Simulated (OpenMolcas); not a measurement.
**CH4ClGeO (SMILES [CH3][Ge]([OH])[Cl]): U-r2SCAN/ANO-R1 (sfX2C, RICD fitting)**

Aim: an energy scan of CH4ClGeO. 

The calculation is run with OpenMolcas 26.06.

### 1 The structure to begin with

CH4ClGeO: 8 atoms, total charge 0, spin state doublet. As SMILES, `[CH3][Ge]([OH])[Cl]`. Geometry: relaxed at PBE0-D4/def2-TZVP. This is one conformer, not always the lowest.

Bond lengths: C1–Ge2 1.958 Å, Ge2–O3 1.780 Å, Ge2–Cl4 2.184 Å, C1–H5 1.090 Å, C1–H6 1.092 Å, C1–H7 1.089 Å, O3–H8 0.961 Å. Angles: C1–Ge2–O3 104.8°, C1–Ge2–Cl4 109.0°, O3–Ge2–Cl4 106.9°, Ge2–C1–H5 109.2°, Ge2–C1–H6 107.2°, Ge2–C1–H7 109.9°, Ge2–O3–H8 113.2°, H5–C1–H6 110.0°, H5–C1–H7 110.2°, H6–C1–H7 110.2°.

### 2 An energy scan at U-r2SCAN/ANO-R1 (sfX2C, RICD fitting)

The input, point1.xyz:

```xyz
8
R = 1.602
C      0.207347     1.140172     0.014714
Ge    -0.524153    -0.648428     0.333314
O      0.714600    -1.504600     0.880000
Cl    -1.109753    -1.527028    -1.578786
H      0.556847     1.557472     0.958714
H      1.044247     1.027672    -0.676986
H     -0.557453     1.781272    -0.420286
H      0.584600    -2.453200     0.797100
```

The input, calc.inp:

```
&GATEWAY
  Coord = point1.xyz
  Basis = ANO-R1
  Group = NoSym
  RICD

&SEWARD

&SCF
  UHF
  Spin = 2
  KSDFT = 2
  1.0 MGGA_X_R2SCAN
  1.0 MGGA_C_R2SCAN
  Iterations = 100
  PrOrbitals = 0
>>> ForEach K in (1, 2, 3, 4, 5, 6, 7, 8, 9)

&GATEWAY
  Coord = $CurrDir/point$K.xyz
  Basis = ANO-R1
  Group = NoSym
  RICD

&SEWARD

&SCF
  UHF
  Spin = 2
  KSDFT = 2
  1.0 MGGA_X_R2SCAN
  1.0 MGGA_C_R2SCAN
  Iterations = 100
  PrOrbitals = 0
  FileOrb = $Project.UhfOrb
>>> EndDo
```

On the command line:

```console
$ export MOLCAS_MEM=1860
$ pymolcas calc.inp > calc.log
```

Output:

```text
--- Start Module: gateway ---
[...]
--- Stop Module: gateway /rc=_RC_ALL_IS_WELL_ ---
[...]
      Basis functions          105
[...]
--- Start Module: scf ---
[...]
       Convergence after  13 Iterations
[...]
::    Total KS-DFT energy                           -2676.2574992705
[...]
--- Stop Module: scf /rc=_RC_ALL_IS_WELL_ ---
[...]
--- Start Module: gateway ---
[...]
       Convergence after  65 Iterations
[...]
::    Total KS-DFT energy                           -2676.1569113774
[...]
      Total spin, S                                     0.5015188149
[...]
      Total electronic charge=   67.000000
      Total            charge=   -0.000000
[...]
      Dipole Moment (debye):
      Origin of the operator (angstrom)=   -2.9809    0.9771   -1.2325
                   X=  6.7181E-01               Y=  1.5751E-02               Z=  9.8227E-01           Total=  1.1901E+00
      Quadrupole Moment (debye*angstrom):
[...]
--- Stop Module: scf /rc=_RC_ALL_IS_WELL_ ---
[...]
```

Wall time 6.9 min (1 thread of AMD EPYC 7R43 (Zen 3), shared host); peak memory 0.16 GiB.

The scan, from its lowest point:

```tsv
O3–Ge2 (Å)	energy (kJ/mol)
1.602	52.8
1.780	0.0
1.958	27.9
2.225	113.5
2.580	215.3
3.025	278.7
3.559	304.1
4.271	313.6
5.339	316.9
```

### 3 Results

Level: U-r2SCAN/ANO-R1 (sfX2C, RICD fitting).

```
                 quantity           value
lowest energy of the scan  -2676.27761 Eh
```

This program's gradients are faulty for this kind of reference, so any forces in the log can't be trusted; the energy can.
